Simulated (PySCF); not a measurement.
# Cd2: changing the method

What do other methods print for Cd2?

Computed with PySCF 2.14.0. Level: method and basis as typed in the scripts.

3 further runs of the same task are left out: 1 for a known fault of the program, 2 that didn't finish.

## 1. The system as given

Cd2: 2 atoms, charge 0, spin multiplicity 1.

Bond lengths: Cd1–Cd2 2.800 Å.

## 2. Base script

Input file input.py:

```python
from pyscf import gto, scf
from pyscf.prop.polarizability import rhf as pol

mol = gto.M(
    atom='Cd 0 0 0; Cd 0 0 2.8',
    basis='lanl2dz',
    ecp={'Cd': 'lanl2dz'},
    charge=0,
    spin=0,
    verbose=4,
)
mf = scf.RHF(mol)
mf.kernel()
print('polarizability (a.u.)')
print(pol.Polarizability(mf).polarizability().round(4))
mf.dip_moment()
print('orbital energies (hartree):', mf.mo_energy[..., max(0, mol.nelec[1]-3):mol.nelec[0]+3].round(4))
```

Command:

```sh
$ OMP_NUM_THREADS=1 python input.py
```

The log of the run:

```text
PySCF version 2.14.0

[INPUT] verbose = 4
[INPUT] num. atoms = 2
[INPUT] num. electrons = 24
[INPUT] charge = 0
[INPUT] spin (= nelec alpha-beta = 2S) = 0
[INPUT] symmetry False subgroup None
[INPUT] Mole.unit = angstrom
[INPUT] Symbol           X                Y                Z      unit          X                Y                Z       unit  Magmom
[INPUT]  1 Cd     0.000000000000   0.000000000000   0.000000000000 AA    0.000000000000   0.000000000000   0.000000000000 Bohr   0.0
[INPUT]  2 Cd     0.000000000000   0.000000000000   2.800000000000 AA    0.000000000000   0.000000000000   5.291233148782 Bohr   0.0

nuclear repulsion = 27.2148279901714
number of shells = 12
number of NR pGTOs = 64
number of NR cGTOs = 36
basis = lanl2dz
ecp = {'Cd': 'lanl2dz'}

******** <class 'pyscf.scf.hf.RHF'> ********
method = RHF
initial guess = minao
damping factor = 0
level_shift factor = 0
DIIS = <class 'pyscf.scf.diis.CDIIS'>
diis_start_cycle = 1
diis_space = 8
diis_damp = 0
SCF conv_tol = 1e-09
SCF conv_tol_grad = None
SCF max_cycles = 50
direct_scf = True
direct_scf_tol = 1e-13
Set gradient conv threshold to 3.16228e-05
Initial guess from minao.
init E= -88.8787494413873
  HOMO = -0.0633644352282115  LUMO = 0.0736004637299115  gap/eV = 3.72700
cycle= 1 E= -92.9131936766767  delta_E= -4.03  |g|= 0.971  |ddm|= 3.98
  HOMO = -0.269184525014731  LUMO = -0.00498616771432933  gap/eV = 7.18920
cycle= 2 E= -93.0960833559444  delta_E= -0.183  |g|= 0.303  |ddm|= 1.56
  HOMO = -0.227117046468764  LUMO = 0.0199300394894385  gap/eV = 6.72249
cycle= 3 E= -93.1196016711479  delta_E= -0.0235  |g|= 0.00753  |ddm|= 0.43
  HOMO = -0.22723839671727  LUMO = 0.0198165565993473  gap/eV = 6.72271
cycle= 4 E= -93.1196393803401  delta_E= -3.77e-05  |g|= 0.00159  |ddm|= 0.026
  HOMO = -0.226906113536778  LUMO = 0.0197152433269211  gap/eV = 6.71091
cycle= 5 E= -93.1196437251999  delta_E= -4.34e-06  |g|= 0.000317  |ddm|= 0.0148
  HOMO = -0.226853691104445  LUMO = 0.019742897878014  gap/eV = 6.71023
cycle= 6 E= -93.1196438714689  delta_E= -1.46e-07  |g|= 8.18e-05  |ddm|= 0.00316
  HOMO = -0.22685581127824  LUMO = 0.0197266408600844  gap/eV = 6.70985
cycle= 7 E= -93.1196438799648  delta_E= -8.5e-09  |g|= 8.8e-06  |ddm|= 0.000726
  HOMO = -0.226854197317988  LUMO = 0.0197279142760143  gap/eV = 6.70984
cycle= 8 E= -93.1196438800308  delta_E= -6.6e-11  |g|= 2.1e-06  |ddm|= 2.69e-05
  HOMO = -0.226854061000869  LUMO = 0.0197280883114528  gap/eV = 6.70984
Extra cycle  E= -93.1196438800331  delta_E= -2.25e-12  |g|= 7.11e-07  |ddm|= 3.14e-06
converged SCF energy = -93.1196438800331
polarizability (a.u.)
Isotropic polarizability 136.869333923
Polarizability anisotropy 114.096049227
[[ 98.8373  -0.       0.    ]
 [ -0.      98.8373  -0.    ]
 [  0.      -0.     212.9334]]
Dipole moment(X, Y, Z, Debye):  0.00000, -0.00000, -0.00000
orbital energies (hartree): [-0.7209 -0.3599 -0.2269  0.0197  0.0197  0.0341]
```

It took 0.47 s on 1 thread of AMD EPYC 9R45, shared host; peak memory 0.11 GiB.

In short: E(SCF) = -93.119644 Eh, 8 cycles, μ = 0.00 D, α(xx, yy, zz) = 98.8, 98.8, 212.9 bohr³.

The bond length is a typed value, not an optimised one.

[end of part 1 of 3]
